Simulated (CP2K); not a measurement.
# SnH3O2F (SMILES [OH][SnH]([OH])[F]) at GFN1-xTB

What is the vertical ionisation energy of SnH3O2F at GFN1-xTB? 

Program for the calculation: CP2K 2026.2.

1 further run of the same task is left out (set aside as unsound or not needed).

**1. The structure to begin with**

SnH3O2F: 7 atoms, total charge 0, spin state singlet. As SMILES, `[OH][SnH]([OH])[F]`. Geometry: a GFN2-xTB relaxation, a rough one for these elements and not checked as a minimum. This is one conformer, not always the lowest.

Bond lengths: O1–Sn2 1.914 Å, Sn2–O3 1.892 Å, Sn2–F4 1.927 Å, O1–H5 0.959 Å, Sn2–H6 1.642 Å, O3–H7 0.960 Å. Angles: O1–Sn2–O3 106.4°, O1–Sn2–F4 100.3°, O3–Sn2–F4 107.7°, O1–Sn2–H6 121.8°, O3–Sn2–H6 111.0°, F4–Sn2–H6 108.6°, Sn2–O1–H5 115.2°, Sn2–O3–H7 114.6°.

**2. A single-point energy at GFN1-xTB**

mol.inp

```
&GLOBAL
   PROJECT mol
   RUN_TYPE ENERGY
   PRINT_LEVEL MEDIUM
&END

&FORCE_EVAL
   METHOD QUICKSTEP
   &DFT
      &QS
         METHOD XTB
         EPS_DEFAULT 1.0E-10
         &XTB
            GFN_TYPE TBLITE
            &TBLITE
               METHOD GFN1
            &END
            CHECK_ATOMIC_CHARGES F
         &END
      &END
      &POISSON
         PERIODIC NONE
         POISSON_SOLVER ANALYTIC
      &END
      &SCF
         SCF_GUESS ATOMIC
         EPS_SCF 1.0E-06
         MAX_SCF 150
         ADDED_MOS 8
         &DIAGONALIZATION
            ALGORITHM STANDARD
         &END
         &MIXING
            METHOD DIRECT_P_MIXING
            ALPHA 0.4
         &END
         &SMEAR ON
            METHOD FERMI_DIRAC
            ELECTRONIC_TEMPERATURE [K] 300
         &END
      &END
      &PRINT
         &MOMENTS
            PERIODIC F
            REFERENCE COM
            MAX_MOMENT 1
         &END
         &MO ON
            ENERGIES T
            OCCUPATION_NUMBERS T
            NDIGITS 6
            &EACH
               QS_SCF 0
            &END
            ADD_LAST NUMERIC
         &END
         &HIRSHFELD OFF
         &END
      &END
   &END
   &SUBSYS
      &CELL
         ABC 15.3 14.5 15.4
         PERIODIC NONE
      &END
      &COORD
         O      6.924465     8.500660     6.334615
         Sn     7.244435     7.452110     7.903875
         O      8.998795     6.763850     7.737865
         F      6.013935     5.999340     7.603125
         H      6.031215     8.454980     5.989035
         H      6.988565     8.051780     9.410965
         H      9.286065     6.614600     6.834195
      &END
   &END
&END
```

On the command line:

```console
$ OMP_NUM_THREADS=1 cp2k.psmp mol.inp > mol.out
```

The program printed:

```text
CP2K| version string:                                       CP2K version 2026.2
[...]
 GLOBAL| Method name                                                        CP2K
[...]
 GLOBAL| Run type                                                         ENERGY
[...]
                             - Atoms:                                          7
[...]
                             - Spherical basis functions:                     27
[...]
 Number of electrons:                                                         26
[...]
  *** SCF run converged in    12 steps ***
[...]
  Fermi energy:                                                -0.32206293340070
[...]
 TB_DIPOLE| Moment [Debye]         -0.46295428       2.05144754       1.16113835
 TB_DIPOLE| Derivative [a.u.]       0.00000000       0.00000000       0.00000000
[...]
 ENERGY| Total FORCE_EVAL ( QS ) energy [hartree]            -18.642730016508079
[...]
```

Run time: 1 s. Hardware: 1 thread of AMD EPYC 7R43 (Zen 3), shared host; peak memory 0.19 GiB.

**3. The doublet cation**

run.inp

```
&GLOBAL
  PROJECT run
  RUN_TYPE ENERGY
  PRINT_LEVEL MEDIUM
&END GLOBAL

&FORCE_EVAL
  METHOD QUICKSTEP
  &DFT
    CHARGE 1
    MULTIPLICITY 2
    LSD T
    &QS
      METHOD XTB
      EPS_DEFAULT 1.0E-10
      &XTB
        GFN_TYPE TBLITE
        &TBLITE
          METHOD GFN1
        &END TBLITE
        CHECK_ATOMIC_CHARGES F
      &END XTB
    &END QS
    &POISSON
      PERIODIC NONE
      POISSON_SOLVER ANALYTIC
    &END POISSON
    &SCF
      SCF_GUESS ATOMIC
      EPS_SCF 1.0E-06
      MAX_SCF 150
      ADDED_MOS 4
      &DIAGONALIZATION
        ALGORITHM STANDARD
      &END DIAGONALIZATION
      &MIXING
        METHOD DIRECT_P_MIXING
        ALPHA 0.4
      &END MIXING
      &SMEAR ON
        METHOD FERMI_DIRAC
        ELECTRONIC_TEMPERATURE [K] 300
      &END SMEAR
    &END SCF
    &PRINT
      &MOMENTS
        PERIODIC F
        REFERENCE COM
        MAX_MOMENT 1
      &END MOMENTS
      &MO ON
        ENERGIES T
        OCCUPATION_NUMBERS T
        NDIGITS 6
        &EACH
          QS_SCF 0
        &END EACH
        ADD_LAST NUMERIC
      &END MO
      &HIRSHFELD OFF
      &END HIRSHFELD
    &END PRINT
  &END DFT
  &SUBSYS
    &CELL
      ABC 15.3 14.5 15.4
      PERIODIC NONE
    &END CELL
    &COORD
      O      6.924465     8.500660     6.334615
      Sn     7.244435     7.452110     7.903875
      O      8.998795     6.763850     7.737865
      F      6.013935     5.999340     7.603125
      H      6.031215     8.454980     5.989035
      H      6.988565     8.051780     9.410965
      H      9.286065     6.614600     6.834195
    &END COORD
  &END SUBSYS
&END FORCE_EVAL
```

On the command line:

```console
$ OMP_NUM_THREADS=1 cp2k.psmp run.inp > run.out
```

The program printed:

```text
CP2K| version string:                                       CP2K version 2026.2
[...]
 GLOBAL| Method name                                                        CP2K
[...]
 GLOBAL| Run type                                                         ENERGY
[...]
                             - Atoms:                                          7
[...]
                             - Spherical basis functions:                     27
[...]
 Number of electrons:                                                         13
[...]
  *** SCF run converged in    20 steps ***
[...]
  Fermi energy:                                                -0.75439067581188
[...]
 TB_DIPOLE| Moment [Debye]         -0.75730410       2.25348849       1.32959490
 TB_DIPOLE| Derivative [a.u.]       0.00000000       0.00000000       0.00000000
[...]
 ENERGY| Total FORCE_EVAL ( QS ) energy [hartree]            -18.015060603461755
[...]
```

Run time: 1.1 s. Hardware: 1 thread of AMD EPYC 7R43 (Zen 3), shared host; peak memory 0.18 GiB.

**4. Results**

Level: GFN1-xTB.

| quantity | value |
| --- | --- |
| singlet SnH3O2F: total energy | -18.64273 Eh |
| singlet SnH3O2F: dipole moment (from atomic charges alone) | 2.40 D |
| singlet SnH3O2F: HOMO energy | -13.56 eV |
| singlet SnH3O2F: LUMO energy | -7.87 eV |
| singlet SnH3O2F: HOMO–LUMO gap | 5.69 eV |
| doublet cation: total energy | -18.01506 Eh |
| doublet cation: HOMO energy (highest over α and β) | -20.62 eV |
| doublet cation: LUMO energy (lowest over α and β) | -20.45 eV |
| vertical ionisation energy (to the doublet cation) | 17.080 eV |

What this shows: Removing an electron at fixed nuclei costs 17.08 eV (394 kcal/mol). xTB total energies overstate such differences by several eV unless an empirical shift is taken off; none is applied here. The dipole (singlet SnH3O2F) comes from point charges on the atoms alone, without atomic dipoles, so it is partial.
